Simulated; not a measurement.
# SiBH5SO: geometry optimisation

The task: find the minimum of SiBH5SO nearest to the start.

The runs use an electronic-structure code; RHF/def2-SVPD.

**1. Starting geometry**

SMILES `BS[SiH2]O`, 9 atoms, charge 0, spin multiplicity 1.

Atoms are counted from 1 here; the program's logs count them from 0.

Bond lengths: B1–S2 1.787 Å, B1–H5 1.209 Å, B1–H6 1.215 Å, S2–Si3 2.195 Å, Si3–O4 1.685 Å, Si3–H7 1.501 Å, Si3–H8 1.493 Å, O4–H9 0.971 Å. Angles: S2–B1–H5 117.6°, S2–B1–H6 120.7°, H5–B1–H6 121.6°, B1–S2–Si3 95.8°, S2–Si3–O4 110.5°, S2–Si3–H7 107.4°, S2–Si3–H8 109.4°, O4–Si3–H7 111.9°, O4–Si3–H8 105.2°, H7–Si3–H8 112.5°, Si3–O4–H9 117.8°.

Geometry (Å):

```xyz
9

B    -0.9416    1.7688    0.3172
S    -0.7876    0.6152   -1.0395
Si    0.3928   -0.8709    0.0635
O     0.7689   -2.1793   -0.9289
H    -1.5697    2.7834    0.1224
H    -0.4344    1.5309    1.3949
H     1.6257   -0.1809    0.5692
H    -0.4353   -1.4410    1.1677
H     1.3813   -2.0261   -1.6666
```

**2. Relaxation**

Contents of input.yaml:

```yaml
crystal:
  periodic: [false, false, false]
  atoms:
    - { symbol: B, position_ang: [-0.941561, 1.768778, 0.317229] }
    - { symbol: S, position_ang: [-0.787645, 0.61522, -1.039505] }
    - { symbol: Si, position_ang: [0.392833, -0.870932, 0.063458] }
    - { symbol: O, position_ang: [0.768854, -2.179323, -0.928855] }
    - { symbol: H, position_ang: [-1.569722, 2.783389, 0.122408] }
    - { symbol: H, position_ang: [-0.4344, 1.530857, 1.394862] }
    - { symbol: H, position_ang: [1.625701, -0.180889, 0.569249] }
    - { symbol: H, position_ang: [-0.435327, -1.441036, 1.167743] }
    - { symbol: H, position_ang: [1.381266, -2.026064, -1.666588] }
basis:
  gaussian: { orbitals: def2-SVPD }
hamiltonian:
  xc: hf
output:
  forces: true
relax:
  f_tol: 0.003
  max_steps: 120
```

The run is started by

```sh
$ dft run input.yaml --threads 1 --pin off --max-ram 2560MiB --backend cpu --events-out ev --progress --plain --runs-dir out
```

Output:

```text
Warning: RAYON_NUM_THREADS=1 ignored (pool sized by the plan → 1); use --threads N
The last accepted step is kept in <dir> (removed where the run ends without a failure and the disk answers)
Engine: dft, aarch64-unknown-linux-gnu
Functional definition: HF
  exchange = exact_x
  correlation = 0
1365 factors; integrals over basis functions are off by at most 3.1e-4 eV
mean field evaluation 1: about -21459.1966 eV, gradient 3.5e1 eV
mean field evaluation 2: about -21459.2183 eV, gradient 3.5e1 eV
mean field evaluation 4: about -21462.1259 eV, gradient 3.3e0 eV
mean field evaluation 8: about -21462.1739 eV, gradient 4.7e-4 eV
mean field -21462.17392696 eV, -788.7203442318 hartree, gradient 1.4e-5 eV, S^2 0.000000; 0 other end points of the search recorded, 0 dependent functions left out
the calculation of the forces begins
reference -21462.17392696 eV, -788.7203442318 hartree; 24, 24 occupied and 110, 110 virtual orbitals, 1365 factors
relax step   1: F+E_penalty+E_count = -21462.17392696 eV  Δ(F+E_penalty+E_count) = +0.000e0 eV  max|allowed force component| = 1.172e0 eV/Å  Δτ_max = 0.0000 Å  (33 SCF iters, accepted)
these checks for a lower state are left out or cut short: starts, cluster_reference, orbital_swaps, neighbouring_geometries, increment
1365 factors; integrals over basis functions are off by at most 2.7e-4 eV
mean field evaluation 16: about -21462.2415 eV, gradient 6.9e-4 eV
mean field -21462.24151268 eV, -788.7228279611 hartree, gradient 2.5e-5 eV, S^2 0.000000; 0 other end points of the search recorded, 0 dependent functions left out
the calculation of the forces begins
reference -21462.24151268 eV, -788.7228279611 hartree; 24, 24 occupied and 110, 110 virtual orbitals, 1365 factors
relax step   2: F+E_penalty+E_count = -21462.24151268 eV  Δ(F+E_penalty+E_count) = -6.759e-2 eV  max|allowed force component| = 6.795e-1 eV/Å  Δτ_max = 0.1450 Å  (31 SCF iters, accepted)
these checks for a lower state are left out or cut short: starts, cluster_reference, orbital_swaps, neighbouring_geometries, increment
1365 factors; integrals over basis functions are off by at most 2.6e-4 eV
mean field -21462.25526228 eV, -788.7233332496 hartree, gradient 1.9e-5 eV, S^2 0.000000; 0 other end points of the search recorded, 0 dependent functions left out
the calculation of the forces begins
reference -21462.25526228 eV, -788.7233332496 hartree; 24, 24 occupied and 110, 110 virtual orbitals, 1365 factors
relax step   3: F+E_penalty+E_count = -21462.25526228 eV  Δ(F+E_penalty+E_count) = -1.375e-2 eV  max|allowed force component| = 2.694e-1 eV/Å  Δτ_max = 0.0307 Å  (33 SCF iters, accepted)
these checks for a lower state are left out or cut short: starts, cluster_reference, orbital_swaps, neighbouring_geometries, increment
1365 factors; integrals over basis functions are off by at most 2.6e-4 eV
mean field evaluation 32: about -21462.2582 eV, gradient 1.9e-5 eV
mean field -21462.25818463 eV, -788.7234406442 hartree, gradient 1.9e-5 eV, S^2 0.000000; 0 other end points of the search recorded, 0 dependent functions left out
the calculation of the forces begins
reference -21462.25818463 eV, -788.7234406442 hartree; 24, 24 occupied and 110, 110 virtual orbitals, 1365 factors
relax step   4: F+E_penalty+E_count = -21462.25818463 eV  Δ(F+E_penalty+E_count) = -2.922e-3 eV  max|allowed force component| = 3.077e-1 eV/Å  Δτ_max = 0.0245 Å  (33 SCF iters, accepted)
these checks for a lower state are left out or cut short: starts, cluster_reference, orbital_swaps, neighbouring_geometries, increment
1365 factors; integrals over basis functions are off by at most 2.7e-4 eV
mean field -21462.25939379 eV, -788.7234850797 hartree, gradient 1.9e-5 eV, S^2 0.000000; 0 other end points of the search recorded, 0 dependent functions left out
the calculation of the forces begins
reference -21462.25939379 eV, -788.7234850797 hartree; 24, 24 occupied and 110, 110 virtual orbitals, 1365 factors
relax step   5: F+E_penalty+E_count = -21462.25939379 eV  Δ(F+E_penalty+E_count) = -1.209e-3 eV  max|allowed force component| = 1.587e-1 eV/Å  Δτ_max = 0.0284 Å  (32 SCF iters, accepted)
these checks for a lower state are left out or cut short: starts, cluster_reference, orbital_swaps, neighbouring_geometries, increment
1365 factors; integrals over basis functions are off by at most 2.7e-4 eV
mean field -21462.25855100 eV, -788.7234541078 hartree, gradient 1.1e-5 eV, S^2 0.000000; 0 other end points of the search recorded, 0 dependent functions left out
the calculation of the forces begins
reference -21462.25855100 eV, -788.7234541078 hartree; 24, 24 occupied and 110, 110 virtual orbitals, 1365 factors
relax step   6: F+E_penalty+E_count = -21462.25855100 eV  Δ(F+E_penalty+E_count) = +8.428e-4 eV  max|allowed force component| = 6.470e-2 eV/Å  Δτ_max = 0.0922 Å  (32 SCF iters, rejected (line search))
these checks for a lower state are left out or cut short: starts, cluster_reference, orbital_swaps, neighbouring_geometries, increment
1365 factors; integrals over basis functions are off by at most 2.8e-4 eV
mean field -21462.26159222 eV, -788.7235658707 hartree, gradient 2.0e-5 eV, S^2 0.000000; 0 other end points of the search recorded, 0 dependent functions left out
the calculation of the forces begins
reference -21462.26159222 eV, -788.7235658707 hartree; 24, 24 occupied and 110, 110 virtual orbitals, 1365 factors
relax step   7: F+E_penalty+E_count = -21462.26159222 eV  Δ(F+E_penalty+E_count) = -2.198e-3 eV  max|allowed force component| = 3.864e-2 eV/Å  Δτ_max = 0.0461 Å  (32 SCF iters, accepted)
these checks for a lower state are left out or cut short: starts, cluster_reference, orbital_swaps, neighbouring_geometries, increment
1365 factors; integrals over basis functions are off by at most 2.8e-4 eV
mean field -21462.26176307 eV, -788.7235721493 hartree, gradient 1.9e-5 eV, S^2 0.000000; 0 other end points of the search recorded, 0 dependent functions left out
the calculation of the forces begins
reference -21462.26176307 eV, -788.7235721493 hartree; 24, 24 occupied and 110, 110 virtual orbitals, 1365 factors
relax step   8: F+E_penalty+E_count = -21462.26176307 eV  Δ(F+E_penalty+E_count) = -1.708e-4 eV  max|allowed force component| = 6.156e-3 eV/Å  Δτ_max = 0.0123 Å  (33 SCF iters, accepted)
these checks for a lower state are left out or cut short: starts, cluster_reference, orbital_swaps, neighbouring_geometries, increment
1365 factors; integrals over basis functions are off by at most 2.8e-4 eV
mean field evaluation 64: about -21462.2618 eV, gradient 7.8e-5 eV
mean field -21462.26179472 eV, -788.7235733126 hartree, gradient 1.9e-5 eV, S^2 0.000000; 0 other end points of the search recorded, 0 dependent functions left out
the calculation of the forces begins
reference -21462.26179472 eV, -788.7235733126 hartree; 24, 24 occupied and 110, 110 virtual orbitals, 1365 factors
relax step   9: F+E_penalty+E_count = -21462.26179472 eV  Δ(F+E_penalty+E_count) = -3.166e-5 eV  max|allowed force component| = 6.443e-3 eV/Å  Δτ_max = 0.0100 Å  (34 SCF iters, accepted)
these checks for a lower state are left out or cut short: starts, cluster_reference, orbital_swaps, neighbouring_geometries, increment
1365 factors; integrals over basis functions are off by at most 2.8e-4 eV
mean field -21462.26180898 eV, -788.7235738365 hartree, gradient 2.5e-5 eV, S^2 0.000000; 0 other end points of the search recorded, 0 dependent functions left out
the calculation of the forces begins
reference -21462.26180898 eV, -788.7235738365 hartree; 24, 24 occupied and 110, 110 virtual orbitals, 1365 factors
relax step  10: F+E_penalty+E_count = -21462.26180898 eV  Δ(F+E_penalty+E_count) = -1.426e-5 eV  max|allowed force component| = 7.471e-3 eV/Å  Δτ_max = 0.0055 Å  (26 SCF iters, accepted)
these checks for a lower state are left out or cut short: starts, cluster_reference, orbital_swaps, neighbouring_geometries, increment
1365 factors; integrals over basis functions are off by at most 2.8e-4 eV
mean field -21462.26183262 eV, -788.7235747053 hartree, gradient 1.9e-5 eV, S^2 0.000000; 0 other end points of the search recorded, 0 dependent functions left out
the calculation of the forces begins
reference -21462.26183262 eV, -788.7235747053 hartree; 24, 24 occupied and 110, 110 virtual orbitals, 1365 factors
relax step  11: F+E_penalty+E_count = -21462.26183262 eV  Δ(F+E_penalty+E_count) = -2.364e-5 eV  max|allowed force component| = 1.049e-2 eV/Å  Δτ_max = 0.0124 Å  (32 SCF iters, accepted)
these checks for a lower state are left out or cut short: starts, cluster_reference, orbital_swaps, neighbouring_geometries, increment
1365 factors; integrals over basis functions are off by at most 2.8e-4 eV
mean field -21462.26184447 eV, -788.7235751407 hartree, gradient 1.9e-5 eV, S^2 0.000000; 0 other end points of the search recorded, 0 dependent functions left out
the calculation of the forces begins
reference -21462.26184447 eV, -788.7235751407 hartree; 24, 24 occupied and 110, 110 virtual orbitals, 1365 factors
relax step  12: F+E_penalty+E_count = -21462.26184447 eV  Δ(F+E_penalty+E_count) = -1.185e-5 eV  max|allowed force component| = 1.000e-2 eV/Å  Δτ_max = 0.0079 Å  (34 SCF iters, accepted)
these checks for a lower state are left out or cut short: starts, cluster_reference, orbital_swaps, neighbouring_geometries, increment
1365 factors; integrals over basis functions are off by at most 2.8e-4 eV
mean field -21462.26178093 eV, -788.7235728055 hartree, gradient 1.9e-5 eV, S^2 0.000000; 0 other end points of the search recorded, 0 dependent functions left out
the calculation of the forces begins
reference -21462.26178093 eV, -788.7235728055 hartree; 24, 24 occupied and 110, 110 virtual orbitals, 1365 factors
relax step  13: F+E_penalty+E_count = -21462.26178093 eV  Δ(F+E_penalty+E_count) = +6.354e-5 eV  max|allowed force component| = 3.256e-2 eV/Å  Δτ_max = 0.0120 Å  (33 SCF iters, rejected (line search))
these checks for a lower state are left out or cut short: starts, cluster_reference, orbital_swaps, neighbouring_geometries, increment
1365 factors; integrals over basis functions are off by at most 2.8e-4 eV
mean field evaluation 96: about -21462.2616 eV, gradient 3.5e-1 eV
mean field -21462.26184985 eV, -788.7235753384 hartree, gradient 1.8e-5 eV, S^2 0.000000; 0 other end points of the search recorded, 0 dependent functions left out
the calculation of the forces begins
reference -21462.26184985 eV, -788.7235753384 hartree; 24, 24 occupied and 110, 110 virtual orbitals, 1365 factors
relax step  14: F+E_penalty+E_count = -21462.26184985 eV  Δ(F+E_penalty+E_count) = -5.381e-6 eV  max|allowed force component| = 6.369e-3 eV/Å  Δτ_max = 0.0059 Å  (25 SCF iters, accepted)
these checks for a lower state are left out or cut short: starts, cluster_reference, orbital_swaps, neighbouring_geometries, increment
1365 factors; integrals over basis functions are off by at most 2.8e-4 eV
mean field -21462.26185508 eV, -788.7235755306 hartree, gradient 1.7e-5 eV, S^2 0.000000; 0 other end points of the search recorded, 0 dependent functions left out
the calculation of the forces begins
reference -21462.26185508 eV, -788.7235755306 hartree; 24, 24 occupied and 110, 110 virtual orbitals, 1365 factors
relax step  15: F+E_penalty+E_count = -21462.26185508 eV  Δ(F+E_penalty+E_count) = -5.229e-6 eV  max|allowed force component| = 3.346e-3 eV/Å  Δτ_max = 0.0021 Å  (25 SCF iters, accepted)
these checks for a lower state are left out or cut short: starts, cluster_reference, orbital_swaps, neighbouring_geometries, increment
1365 factors; integrals over basis functions are off by at most 2.8e-4 eV
mean field -21462.26185589 eV, -788.7235755605 hartree, gradient 2.5e-5 eV, S^2 0.000000; 0 other end points of the search recorded, 0 dependent functions left out
the calculation of the forces begins
reference -21462.26185589 eV, -788.7235755605 hartree; 24, 24 occupied and 110, 110 virtual orbitals, 1365 factors
relax step  16: F+E_penalty+E_count = -21462.26185589 eV  Δ(F+E_penalty+E_count) = -8.149e-7 eV  max|allowed force component| = 2.612e-3 eV/Å  Δτ_max = 0.0002 Å  (21 SCF iters, accepted)
1365 factors; integrals over basis functions are off by at most 2.8e-4 eV
mean field -21462.26185589 eV, -788.7235755605 hartree, gradient 2.5e-5 eV, S^2 0.000000; 1 other end points of the search recorded, 0 dependent functions left out
the calculation of the forces begins
reference -21462.26185589 eV, -788.7235755605 hartree; 24, 24 occupied and 110, 110 virtual orbitals, 1365 factors
Total energy: -21462.26185589 eV, -788.7235755605 hartree
Atom 0 at    -0.940649     1.831258     0.308704 Å, force    -0.001162    -0.001429    -0.002270 eV/Å
Atom 1 at    -0.816087     0.528649    -0.931938 Å, force     0.000034     0.002612     0.002243 eV/Å
Atom 2 at     0.397564    -0.949512     0.105278 Å, force     0.001667    -0.000295     0.000896 eV/Å
Atom 3 at     0.821507    -2.127599    -0.968735 Å, force    -0.001642    -0.001985     0.000636 eV/Å
Atom 4 at    -1.573764     2.802507     0.026182 Å, force     0.000384    -0.000283    -0.000082 eV/Å
Atom 5 at    -0.411204     1.721837     1.375870 Å, force     0.000564    -0.000404    -0.000190 eV/Å
Atom 6 at     1.579764    -0.263872     0.662403 Å, force    -0.001033    -0.000165    -0.000450 eV/Å
Atom 7 at    -0.385871    -1.606396     1.162188 Å, force     0.000252     0.000294    -0.000293 eV/Å
Atom 8 at     1.328738    -1.936871    -1.739952 Å, force     0.000936     0.001656    -0.000490 eV/Å
Dipole moment:     0.268233     0.077481     0.036872 e Å
```

Run time: 65 s. Hardware: 1 thread of Arm Neoverse V2, shared host; peak memory 0.29 GiB.

Relaxation path:

| step | energy from step 1 (eV) | largest force component (eV/Å) |
| --- | --- | --- |
| 1 | 0.0000 | 1.1716 |
| 2 | -0.0676 | 0.6795 |
| 3 | -0.0813 | 0.2694 |
| 4 | -0.0843 | 0.3077 |
| 5 | -0.0855 | 0.1587 |
| 6 | -0.0846 | 0.0647 |
| 7 | -0.0877 | 0.0386 |
| 8 | -0.0878 | 0.0062 |
| 9 | -0.0879 | 0.0064 |
| 10 | -0.0879 | 0.0075 |
| 11 | -0.0879 | 0.0105 |
| 12 | -0.0879 | 0.0100 |
| 13 | -0.0879 | 0.0326 |
| 14 | -0.0879 | 0.0064 |
| 15 | -0.0879 | 0.0033 |
| 16 | -0.0879 | 0.0026 |

Bonds that changed most:

```csv
bond,before (Å),after (Å),change (Å)
Si3–O4,1.685,1.650,-0.035
O4–H9,0.971,0.943,-0.028
Si3–H7,1.501,1.476,-0.025
Si3–H8,1.493,1.470,-0.023
S2–Si3,2.195,2.176,-0.019
B1–H6,1.215,1.196,-0.018
B1–H5,1.209,1.193,-0.016
B1–S2,1.787,1.803,+0.016
```

**3. Summary of results**

```
             quantity      value
        energy gained  0.0879 eV
root mean square move    0.129 Å
        dipole moment     1.35 D
```

In words: Bond lengths: B1–S2 1.803 Å, B1–H5 1.193 Å, B1–H6 1.196 Å, S2–Si3 2.176 Å, Si3–O4 1.650 Å, Si3–H7 1.476 Å, Si3–H8 1.470 Å, O4–H9 0.943 Å. Angles: S2–B1–H5 117.5°, S2–B1–H6 121.1°, H5–B1–H6 121.4°, B1–S2–Si3 101.6°, S2–Si3–O4 108.6°, S2–Si3–H7 108.1°, S2–Si3–H8 110.4°, O4–Si3–H7 111.8°, O4–Si3–H8 106.6°, H7–Si3–H8 111.3°, Si3–O4–H9 121.8°. No frequencies were computed here.
